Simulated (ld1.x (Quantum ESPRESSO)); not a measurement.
# A TM potential for indium, from input to tests

Aim: build the potential from the settings below, then test how well it stands in for the atom: other configurations, scattering, ghost states and the plane-wave cutoff that it needs.

The numbers are computed with ld1.x (Quantum ESPRESSO) 7.5 (PBE, scalar-relativistic, spin-unpolarised reference atom).

### Step 1. Starting point

Typed settings, in words:

* element: indium (In, Z = 49)
* type: norm-conserving Troullier–Martins (Kleinman–Bylander form)
* frozen core: [Kr] 4d10
* valence charge: 3
* reference configuration: 5s2 5p1
* partial waves: 5s (bound): rc 1.65 bohr; 5p (bound): rc 2.80 bohr; 5d channel at 0.05 Ry: rc 2.25 bohr
* local potential: all-electron potential smoothed inside 1.25 bohr (lloc = -1)
* core correction: not asked for

The outer shells as boxes (Hund's rule for the drawing; the calculation is spin-unpolarised):

```
[Kr] core
4d [↑↓][↑↓][↑↓][↑↓][↑↓]
5s [↑↓]
5p [↑ ][  ][  ]
```

### Step 2. The generation run

Contents of In.in:

```
 &input
   title='In', zed=49., rel=1, dft='PBE', iswitch=3,
   config='[Kr] 4d10 5s2 5p1 5d-2',
   nld=3, rlderiv=3.05, eminld=-3.0, emaxld=5.0, deld=0.02
 /
 &inputp
   pseudotype=2, tm=.true., lloc=-1, rcloc=1.25,
   nlcc=.false.,
   file_pseudopw='In.UPF', file_wfcaegen='ae.wfc', file_wfcncgen='nc.wfc', file_beta='beta', file_chi='chi'
 /
3
5S  1  0   2.00   0.00  1.65  1.65  0.0
5P  2  1   1.00   0.00  2.80  2.80  0.0
5D  3  2  -2.00   0.05  2.25  2.25  0.0
 &test
   configts(1)='5s2 5p1'
 /
```

The run is started by

```sh
$ ld1.x < In.in > In.out
```

Output in In.out (without the banner and most projector matrices):

```text
     Program LD1 v.7.5
     --------------------------- All-electron run ----------------------------

     In
     scalar relativistic calculation

     atomic number is 49.00
     dft =PBE   lsd =0 sic =0 latt =0  beta=0.20 tr2=1.0E-14
     Exchange-correlation= PBE
                           (   1   4   3   4   0   0   0)
     mesh =1241 r(mesh) = 100.30140 a.u. xmin = -7.00 dx = 0.01250
     1 Ry =  13.60569312 eV, c = 137.03599908

     n l     nl                  e(Ry)          e(Ha)          e(eV)
     1 0     1S 1( 2.00)     -2039.9100     -1019.9550    -27754.3892
     2 0     2S 1( 2.00)      -305.4337      -152.7169     -4155.6374
     2 1     2P 1( 6.00)      -274.1375      -137.0687     -3729.8300
     3 0     3S 1( 2.00)       -57.9587       -28.9793      -788.5681
     3 1     3P 1( 6.00)       -47.7106       -23.8553      -649.1352
     4 0     4S 1( 2.00)        -8.7948        -4.3974      -119.6592
     4 1     4P 1( 6.00)        -5.7424        -2.8712       -78.1300
     3 2     3D 1(10.00)       -31.8038       -15.9019      -432.7123
     4 2     4D 1(10.00)        -1.3688        -0.6844       -18.6233
     5 0     5S 1( 2.00)        -0.6035        -0.3017        -8.2110
     5 1     5P 1( 1.00)        -0.1851        -0.0926        -2.5185

     final scf error:  6.5E-15 reached in  26 iterations

     Etot =  -11763.278081 Ry,   -5881.639040 Ha, -160047.551690 eV

     Ekin =   12261.098761 Ry,    6130.549381 Ha,  166820.747093 eV
     Encl =  -28443.021702 Ry,  -14221.510851 Ha, -386987.024767 eV
     Eh   =    4737.642377 Ry,    2368.821188 Ha,   64458.908302 eV
     Exc  =    -318.997517 Ry,    -159.498758 Ha,   -4340.182318 eV

     normalization and overlap integrals

     s(1S/1S) =  1.000000  <r> =   0.0297  <r2> =    0.0012  r(max) =   0.0192
     s(2S/2S) =  1.000000  <r> =   0.1285  <r2> =    0.0195  r(max) =   0.1090
     s(2P/2P) =  1.000000  <r> =   0.1122  <r2> =    0.0154  r(max) =   0.0870
     s(3S/3S) =  1.000000  <r> =   0.3486  <r2> =    0.1390  r(max) =   0.3153
     s(3P/3P) =  1.000000  <r> =   0.3471  <r2> =    0.1399  r(max) =   0.3075
     s(4S/4S) =  1.000000  <r> =   0.8480  <r2> =    0.8143  r(max) =   0.7658
     s(4P/4P) =  1.000000  <r> =   0.9218  <r2> =    0.9725  r(max) =   0.8152
     s(3D/3D) =  1.000000  <r> =   0.3243  <r2> =    0.1250  r(max) =   0.2581
     s(4D/4D) =  1.000000  <r> =   1.1828  <r2> =    1.6828  r(max) =   0.9354
     s(5S/5S) =  1.000000  <r> =   2.6097  <r2> =    7.8334  r(max) =   2.1612
     s(5P/5P) =  1.000000  <r> =   3.7447  <r2> =   16.6771  r(max) =   2.8453

     ------------------------ End of All-electron run ------------------------

     --------------------- Generating NC pseudopotential ---------------------

      Generating local potential from pseudized AE potential:
      Matching radius rcloc =   1.2500

      Local pseudo, rcloc= 1.263 Estimated cut-off energy=    15.80 Ry

      Wfc   5S  rcut= 1.662  Using Troullier-Martins method

      Wfc   5P  rcut= 2.810  Using Troullier-Martins method

      Wfc   5D  rcut= 2.244  Using Troullier-Martins method

     ------------------- End of pseudopotential generation -------------------

     [... the all-electron block is printed once more ...]


     Computing logarithmic derivative in   3.04789
     Computing logarithmic derivative in   3.04789
     Computing the partial wave expansion
     R is outside the sphere for l=    0 j= 0.00
     R is outside the sphere for l=    1 j= 0.00
     R is outside the sphere for l=    2 j= 0.00

     ---------------------- Testing the pseudopotential ----------------------

     In
     scalar relativistic calculation

     atomic number is 49.00   valence charge is  3.00
     dft =PBE   lsd =0 sic =0 latt =0  beta=0.20 tr2=1.0E-14
     mesh =1241 r(mesh) = 100.30140 xmin = -7.00 dx = 0.01250

     n l     nl             e AE (Ry)        e PS (Ry)    De AE-PS (Ry)
     1 0     5S   1( 2.00)       -0.60349       -0.60349       -0.00000
     2 1     5P   1( 1.00)       -0.18511       -0.18511        0.00000

     eps = 4.0E-15  iter =  4

     Etot =  -11763.278081 Ry,   -5881.639040 Ha, -160047.551690 eV
     Etotps =    -3.807319 Ry,      -1.903659 Ha,     -51.801212 eV

     Ekin =       1.250258 Ry,       0.625129 Ha,      17.010626 eV
     Encl =      -8.585190 Ry,      -4.292595 Ha,    -116.807454 eV
     Ehrt =       2.748237 Ry,       1.374119 Ha,      37.391671 eV
     Ecxc =      -1.156764 Ry,      -0.578382 Ha,     -15.738581 eV
     Epseu=       1.936140 Ry,       0.968070 Ha,      26.342526 eV

     ---------------------- End of pseudopotential test ----------------------
```

Run time: 1.8 s. Hardware: 1 thread of Neoverse-N1, shared host. (Generation and the later configuration tests together.)

Partial waves on a coarse radial grid (AE all-electron, PS pseudo):

| r (bohr) | 5p AE | 5p PS | 5s AE | 5s PS |
| --- | --- | --- | --- | --- |
| 0.140 | 0.0163 | 0.0024 | -0.0254 | 0.0507 |
| 0.280 | 0.1295 | 0.0097 | 0.2018 | 0.0965 |
| 0.420 | -0.0172 | 0.0218 | -0.0410 | 0.1335 |
| 0.560 | -0.1649 | 0.0390 | -0.2721 | 0.1603 |
| 0.700 | -0.2191 | 0.0614 | -0.3195 | 0.1799 |
| 0.840 | -0.1900 | 0.0890 | -0.2222 | 0.1989 |
| 0.980 | -0.1121 | 0.1220 | -0.0560 | 0.2263 |
| 1.120 | -0.0141 | 0.1602 | 0.1238 | 0.2716 |
| 1.260 | 0.0862 | 0.2030 | 0.2875 | 0.3414 |
| 1.400 | 0.1796 | 0.2495 | 0.4229 | 0.4330 |
| 1.540 | 0.2621 | 0.2982 | 0.5273 | 0.5276 |
| 1.680 | 0.3323 | 0.3472 | 0.6025 | 0.6025 |
| 1.820 | 0.3905 | 0.3941 | 0.6525 | 0.6525 |
| 1.960 | 0.4377 | 0.4366 | 0.6816 | 0.6816 |
| 2.100 | 0.4748 | 0.4730 | 0.6937 | 0.6937 |
| 2.240 | 0.5033 | 0.5020 | 0.6926 | 0.6926 |
| 2.380 | 0.5241 | 0.5236 | 0.6812 | 0.6812 |
| 2.520 | 0.5383 | 0.5382 | 0.6621 | 0.6621 |
| 2.660 | 0.5469 | 0.5469 | 0.6374 | 0.6374 |
| 2.800 | 0.5507 | 0.5507 | 0.6087 | 0.6087 |
| 2.940 | 0.5504 | 0.5504 | 0.5775 | 0.5775 |
| 3.080 | 0.5467 | 0.5467 | 0.5449 | 0.5449 |
| 3.220 | 0.5402 | 0.5402 | 0.5116 | 0.5116 |
| 3.360 | 0.5313 | 0.5313 | 0.4783 | 0.4783 |
| 3.500 | 0.5205 | 0.5205 | 0.4456 | 0.4456 |
| 3.640 | 0.5082 | 0.5082 | 0.4138 | 0.4138 |

### Step 3. Transferability test

Contents of In.test.in:

```
 &input
   title='In', zed=49., rel=1, dft='PBE', iswitch=2,
   config='[Kr] 4d10 5s2 5p1 5d-2'
 /
 &test
   file_pseudo='In.UPF', nconf=8,
   configts(1)='5s2 5p1',
   configts(2)='5s2 5p0',
   configts(3)='5s1 5p0',
   configts(4)='5s2 5p0.5',
   configts(5)='5s0 5p3',
   configts(6)='5s2 5p1.3',
   configts(7)='5s1 5p2',
   configts(8)='5s1 5p1'
 /
```

The run is started by

```sh
$ ld1.x < In.test.in > In.test.out
```

In.test.out, the pseudopotential blocks, each with the warnings that came before it:

```text
     ---------------------- Testing the pseudopotential ----------------------

     In
     scalar relativistic calculation

     atomic number is 49.00   valence charge is  3.00
     dft =PBE   lsd =0 sic =0 latt =0  beta=0.20 tr2=1.0E-14
     mesh =1241 r(mesh) = 100.30140 xmin = -7.00 dx = 0.01250

     n l     nl             e AE (Ry)        e PS (Ry)    De AE-PS (Ry)
     1 0     5S   1( 2.00)       -0.60349       -0.60349       -0.00000
     2 1     5P   1( 1.00)       -0.18511       -0.18511        0.00000

     eps = 6.6E-16  iter =  4

     Etot =  -11763.278081 Ry,   -5881.639040 Ha, -160047.551690 eV
     Etotps =    -3.807319 Ry,      -1.903660 Ha,     -51.801215 eV

     Ekin =       1.250258 Ry,       0.625129 Ha,      17.010624 eV
     Encl =      -8.585190 Ry,      -4.292595 Ha,    -116.807457 eV
     Ehrt =       2.748237 Ry,       1.374119 Ha,      37.391672 eV
     Ecxc =      -1.156764 Ry,      -0.578382 Ha,     -15.738581 eV
     Epseu=       1.936140 Ry,       0.968070 Ha,      26.342527 eV

     ---------------------- End of pseudopotential test ----------------------

     ---------------------- Testing the pseudopotential ----------------------

     In
     scalar relativistic calculation

     atomic number is 49.00   valence charge is  3.00
     dft =PBE   lsd =0 sic =0 latt =0  beta=0.20 tr2=1.0E-14
     mesh =1241 r(mesh) = 100.30140 xmin = -7.00 dx = 0.01250

     n l     nl             e AE (Ry)        e PS (Ry)    De AE-PS (Ry)
     1 0     5S   1( 2.00)       -1.09694       -1.09595       -0.00100
     2 1     5P   1( 0.00)       -0.61969       -0.61508       -0.00461

     eps = 6.8E-15  iter = 16

     Etot =  -11762.883901 Ry,   -5881.441951 Ha, -160042.188603 eV
     Etotps =    -3.414692 Ry,      -1.707346 Ha,     -46.459246 eV
     dEtot_ae =       0.394180 Ry
     dEtot_ps =       0.392627 Ry,   Delta E=       0.001552 Ry

     Ekin =       0.927242 Ry,       0.463621 Ha,      12.615768 eV
     Encl =      -6.928994 Ry,      -3.464497 Ha,     -94.273773 eV
     Ehrt =       1.455975 Ry,       0.727987 Ha,      19.809547 eV
     Ecxc =      -0.818771 Ry,      -0.409385 Ha,     -11.139943 eV
     Epseu=       1.949857 Ry,       0.974928 Ha,      26.529155 eV

     ---------------------- End of pseudopotential test ----------------------

     Warning: n=2, l=1 expected 0 nodes, found 1
     ---------------------- Testing the pseudopotential ----------------------

     In
     scalar relativistic calculation

     atomic number is 49.00   valence charge is  3.00
     dft =PBE   lsd =0 sic =0 latt =0  beta=0.20 tr2=1.0E-14
     mesh =1241 r(mesh) = 100.30140 xmin = -7.00 dx = 0.01250

     n l     nl             e AE (Ry)        e PS (Ry)    De AE-PS (Ry)
     1 0     5S   1( 1.00)       -1.73982       -1.72198       -0.01784  !
     2 1     5P   1( 0.00)       -1.19185       -1.21811        0.02627  !

     eps = 4.5E-15  iter = 19

     Etot =  -11761.470178 Ry,   -5880.735089 Ha, -160022.953921 eV
     Etotps =    -2.007053 Ry,      -1.003526 Ha,     -27.307341 eV
     dEtot_ae =       1.807903 Ry
     dEtot_ps =       1.800267 Ry,   Delta E=       0.007636 Ry

     Ekin =       0.521823 Ry,       0.260911 Ha,       7.099758 eV
     Encl =      -3.729893 Ry,      -1.864946 Ha,     -50.747775 eV
     Ehrt =       0.385079 Ry,       0.192539 Ha,       5.239263 eV
     Ecxc =      -0.355464 Ry,      -0.177732 Ha,      -4.836339 eV
     Epseu=       1.171403 Ry,       0.585702 Ha,      15.937752 eV

     ---------------------- End of pseudopotential test ----------------------

     ---------------------- Testing the pseudopotential ----------------------

     In
     scalar relativistic calculation

     atomic number is 49.00   valence charge is  3.00
     dft =PBE   lsd =0 sic =0 latt =0  beta=0.20 tr2=1.0E-14
     mesh =1241 r(mesh) = 100.30140 xmin = -7.00 dx = 0.01250

     n l     nl             e AE (Ry)        e PS (Ry)    De AE-PS (Ry)
     1 0     5S   1( 2.00)       -0.83741       -0.83745        0.00003
     2 1     5P   1( 0.50)       -0.39025       -0.38891       -0.00134

     eps = 9.3E-15  iter = 18

     Etot =  -11763.135469 Ry,   -5881.567734 Ha, -160045.611355 eV
     Etotps =    -3.664953 Ry,      -1.832477 Ha,     -49.864231 eV
     dEtot_ae =       0.142612 Ry
     dEtot_ps =       0.142366 Ry,   Delta E=       0.000246 Ry

     Ekin =       1.120733 Ry,       0.560367 Ha,      15.248352 eV
     Encl =      -7.822061 Ry,      -3.911030 Ha,    -106.424557 eV
     Ehrt =       2.081180 Ry,       1.040590 Ha,      28.315897 eV
     Ecxc =      -0.997054 Ry,      -0.498527 Ha,     -13.565611 eV
     Epseu=       1.952248 Ry,       0.976124 Ha,      26.561688 eV

     ---------------------- End of pseudopotential test ----------------------

     ---------------------- Testing the pseudopotential ----------------------

     In
     scalar relativistic calculation

     atomic number is 49.00   valence charge is  3.00
     dft =PBE   lsd =0 sic =0 latt =0  beta=0.20 tr2=1.0E-14
     mesh =1241 r(mesh) = 100.30140 xmin = -7.00 dx = 0.01250

     n l     nl             e AE (Ry)        e PS (Ry)    De AE-PS (Ry)
     1 0     5S   1( 0.00)       -0.73951       -0.72990       -0.00961  !
     2 1     5P   1( 3.00)       -0.28182       -0.28266        0.00084

     eps = 6.5E-16  iter = 15

     Etot =  -11762.399986 Ry,   -5881.199993 Ha, -160035.604596 eV
     Etotps =    -2.938134 Ry,      -1.469067 Ha,     -39.975352 eV
     dEtot_ae =       0.878095 Ry
     dEtot_ps =       0.869185 Ry,   Delta E=       0.008910 Ry

     Ekin =       1.500999 Ry,       0.750500 Ha,      20.422133 eV
     Encl =      -6.668446 Ry,      -3.334223 Ha,     -90.728831 eV
     Ehrt =       2.385262 Ry,       1.192631 Ha,      32.453140 eV
     Ecxc =      -1.016859 Ry,      -0.508429 Ha,     -13.835065 eV
     Epseu=       0.860910 Ry,       0.430455 Ha,      11.713270 eV

     ---------------------- End of pseudopotential test ----------------------

     ---------------------- Testing the pseudopotential ----------------------

     In
     scalar relativistic calculation

     atomic number is 49.00   valence charge is  3.00
     dft =PBE   lsd =0 sic =0 latt =0  beta=0.20 tr2=1.0E-14
     mesh =1241 r(mesh) = 100.30140 xmin = -7.00 dx = 0.01250

     n l     nl             e AE (Ry)        e PS (Ry)    De AE-PS (Ry)
     1 0     5S   1( 2.00)       -0.48053       -0.48037       -0.00016
     2 1     5P   1( 1.30)       -0.07809       -0.07842        0.00033

     eps = 3.3E-15  iter = 11

     Etot =  -11763.317192 Ry,   -5881.658596 Ha, -160048.083822 eV
     Etotps =    -3.846489 Ry,      -1.923244 Ha,     -52.334142 eV
     dEtot_ae =      -0.039111 Ry
     dEtot_ps =      -0.039169 Ry,   Delta E=       0.000058 Ry

     Ekin =       1.296106 Ry,       0.648053 Ha,      17.634419 eV
     Encl =      -8.967597 Ry,      -4.483799 Ha,    -122.010378 eV
     Ehrt =       3.140939 Ry,       1.570470 Ha,      42.734655 eV
     Ecxc =      -1.237306 Ry,      -0.618653 Ha,     -16.834412 eV
     Epseu=       1.921370 Ry,       0.960685 Ha,      26.141573 eV

     ---------------------- End of pseudopotential test ----------------------

     ---------------------- Testing the pseudopotential ----------------------

     In
     scalar relativistic calculation

     atomic number is 49.00   valence charge is  3.00
     dft =PBE   lsd =0 sic =0 latt =0  beta=0.20 tr2=1.0E-14
     mesh =1241 r(mesh) = 100.30140 xmin = -7.00 dx = 0.01250

     n l     nl             e AE (Ry)        e PS (Ry)    De AE-PS (Ry)
     1 0     5S   1( 1.00)       -0.67620       -0.67374       -0.00246
     2 1     5P   1( 2.00)       -0.23658       -0.23787        0.00129

     eps = 7.2E-15  iter = 13

     Etot =  -11762.848787 Ry,   -5881.424393 Ha, -160041.710847 eV
     Etotps =    -3.379620 Ry,      -1.689810 Ha,     -45.982071 eV
     dEtot_ae =       0.429294 Ry
     dEtot_ps =       0.427699 Ry,   Delta E=       0.001595 Ry

     Ekin =       1.360794 Ry,       0.680397 Ha,      18.514539 eV
     Encl =      -7.633494 Ry,      -3.816747 Ha,    -103.858982 eV
     Ehrt =       2.540200 Ry,       1.270100 Ha,      34.561175 eV
     Ecxc =      -1.071384 Ry,      -0.535692 Ha,     -14.576921 eV
     Epseu=       1.424265 Ry,       0.712133 Ha,      19.378118 eV

     ---------------------- End of pseudopotential test ----------------------

     ---------------------- Testing the pseudopotential ----------------------

     In
     scalar relativistic calculation

     atomic number is 49.00   valence charge is  3.00
     dft =PBE   lsd =0 sic =0 latt =0  beta=0.20 tr2=1.0E-14
     mesh =1241 r(mesh) = 100.30140 xmin = -7.00 dx = 0.01250

     n l     nl             e AE (Ry)        e PS (Ry)    De AE-PS (Ry)
     1 0     5S   1( 1.00)       -1.16920       -1.16619       -0.00301
     2 1     5P   1( 1.00)       -0.67724       -0.67682       -0.00042

     eps = 5.1E-15  iter = 12

     Etot =  -11762.399329 Ry,   -5881.199664 Ha, -160035.595654 eV
     Etotps =    -2.929198 Ry,      -1.464599 Ha,     -39.853763 eV
     dEtot_ae =       0.878752 Ry
     dEtot_ps =       0.878122 Ry,   Delta E=       0.000631 Ry

     Ekin =       1.057951 Ry,       0.528975 Ha,      14.394154 eV
     Encl =      -5.912825 Ry,      -2.956412 Ha,     -80.448080 eV
     Ehrt =       1.294293 Ry,       0.647147 Ha,      17.609760 eV
     Ecxc =      -0.727442 Ry,      -0.363721 Ha,      -9.897355 eV
     Epseu=       1.358825 Ry,       0.679413 Ha,      18.487759 eV

     ---------------------- End of pseudopotential test ----------------------
```

Energies count from the reference configuration 5s2 5p1; the error is all-electron less pseudo. A star marks tests that logged a warning.

| valence configuration | charge | ΔE all-electron (eV) | error AE − PS (meV) |
| --- | --- | --- | --- |
| 5s2 5p0 | +1 | 5.363 | +21 |
| 5s1 5p0 * | +2 | 24.598 | +104 |
| 5s2 5p0.5 | +0.5 | 1.940 | +3.3 |
| 5s0 5p3 | 0 | 11.947 | +121 |
| 5s2 5p1.3 | -0.3 | -0.532 | +0.8 |
| 5s1 5p2 | 0 | 5.841 | +22 |
| 5s1 5p1 | +1 | 11.956 | +8.6 |

### Step 4. Does it scatter like the atom?

Taken from the files of the generation run. The phase is arctan(r·u′/u) with u = r·R, unwrapped, with energies in Ry. A pole is an energy at which the radial function vanishes at the test radius. The pseudo phase is shifted by a multiple of π to meet the all-electron one at the reference energy. Levels narrower than the energy grid can be missing from the poles. The last column is the largest difference on the grid between −1 and +1 Ry.

| channel | radius (bohr) | reference (Ry) | poles AE | poles PS | window around the reference with phases within 0.05 rad (Ry) | largest difference near zero (rad) |
| --- | --- | --- | --- | --- | --- | --- |
| s | 3.05 | -0.60 | 0.20 | 0.19, 4.16 | below 1.6 | 0.009 |
| p | 3.05 | -0.19 | 1.18 | 1.16 | below 2.7 | 0.002 |
| d | 3.05 | 0.05 | -1.33, 2.98 | 0.23, 4.81 | -1.0 to 0.2 | 3.036 |

Phases (rad) along the scan:

| E (Ry) | d AE | d PS | p AE | p PS |
| --- | --- | --- | --- | --- |
| -3.00 | 1.380 | -1.756 | 1.363 | 1.364 |
| -2.52 | 1.361 | -1.771 | 1.339 | 1.339 |
| -2.04 | 1.331 | -1.790 | 1.304 | 1.304 |
| -1.56 | 1.223 | -1.815 | 1.249 | 1.249 |
| -1.08 | -1.786 | -1.849 | 1.142 | 1.142 |
| -0.60 | -1.874 | -1.899 | 0.848 | 0.848 |
| -0.12 | -1.977 | -1.983 | -0.400 | -0.400 |
| 0.36 | -2.196 | -5.232 | -1.278 | -1.280 |
| 0.84 | -2.911 | -5.590 | -1.495 | -1.497 |
| 1.32 | -4.070 | -6.432 | -1.596 | -1.600 |
| 1.80 | -4.457 | -7.215 | -1.668 | -1.677 |
| 2.28 | -4.604 | -7.520 | -1.742 | -1.761 |
| 2.76 | -4.684 | -7.656 | -1.845 | -1.899 |
| 3.24 | -4.742 | -7.733 | -2.060 | -2.292 |
| 3.72 | -4.794 | -7.782 | -2.807 | -3.723 |
| 4.20 | -4.852 | -7.818 | -4.042 | -4.365 |
| 4.68 | -4.936 | -7.847 | -4.403 | -4.538 |

### Step 5. Cutoff and ghost test in a Bessel basis

A separate test, outside the generator: the pseudo-atom's Hamiltonian at the reference potential is diagonalised in spherical Bessel functions j_l(qr) that vanish at 20 bohr, with q² up to the cutoff.

All-electron valence levels (Ry): 5s -0.6035, 5p -0.1851. The lowest levels of each channel (Ry) by cutoff; the last column sums, over occupied levels, occupation times the distance from the level at 400 Ry. A positive value at high cutoff is not a bound level.

| cutoff (Ry) | s #1 | s #2 | p #1 | p #2 | d #1 | f #1 | Σ f·Δε (mRy) |
| --- | --- | --- | --- | --- | --- | --- | --- |
| 8 | -0.7238 | -0.0350 | -0.1839 | 0.0239 | -7.0803 | 0.0989 | 241.9 |
| 12 | -2.8199 | -0.4989 | -0.1850 | 0.0238 | -9.0765 | 0.0989 | 209.4 |
| 21 | -7.6186 | -0.5918 | -0.6990 | -0.1850 | -9.3756 | 0.0989 | 23.4 |
| 30 | -9.2522 | -0.6007 | -2.2602 | -0.1851 | -10.0848 | 0.0989 | 5.6 |
| 40 | -9.9152 | -0.6012 | -2.9283 | -0.1851 | -12.7851 | 0.0989 | 4.5 |
| 50 | -10.0657 | -0.6026 | -3.2487 | -0.1851 | -17.8353 | 0.0989 | 1.8 |
| 70 | -10.1466 | -0.6030 | -3.4093 | -0.1851 | -25.6731 | 0.0989 | 1.0 |
| 90 | -10.1694 | -0.6033 | -3.4326 | -0.1851 | -27.1011 | 0.0989 | 0.3 |
| 400 | -10.1720 | -0.6035 | -3.4364 | -0.1851 | -27.2984 | 0.0989 | 0.0 |

The sum stays within 10 mRy from 30 Ry and within 1 mRy from 70 Ry. The sum leaves out empty levels, which can need more. Ghost test: ghost states, bound below the all-electron valence or empty levels of the same l: d at -371.4 eV, s at -138.4 eV, p at -46.8 eV.

### Step 6. Outcome

```
                                                quantity                                             value
               cutoffs for 10 and 1 mRy, occupied levels                                   30 Ry and 70 Ry
                                            bound ghosts  d at -371.41 eV, s at -138.40 eV, p at -46.76 eV
                            largest test error (AE − PS)                             +121 meV, for 5s0 5p3
largest phase difference near zero energy, channels read                                         3.036 rad
```

A bound ghost (d, s, p) makes it unfit for use: electrons can fall into a state that the atom doesn't have. By total energies transferability is poor: the largest error is 121 meV on 11.9 eV, for 5s0 5p3. The potential is soft on the atom at that tolerance: the looser tolerance needs 30 Ry. The slowest occupied level is 5s: taken alone it needs 50 Ry to come within 1 mRy, against 10 Ry for 5p. Of the channels read, d scatters worst near zero energy, by up to 3.04 rad. A step near π is an extra or missing state, not a misfit of shape. The pseudo curves have a pole with no partner nearby in the atom's: d at 0.23 Ry. At positive energy that is a spurious or a displaced resonance. All of this concerns the isolated atom, not yet a solid.
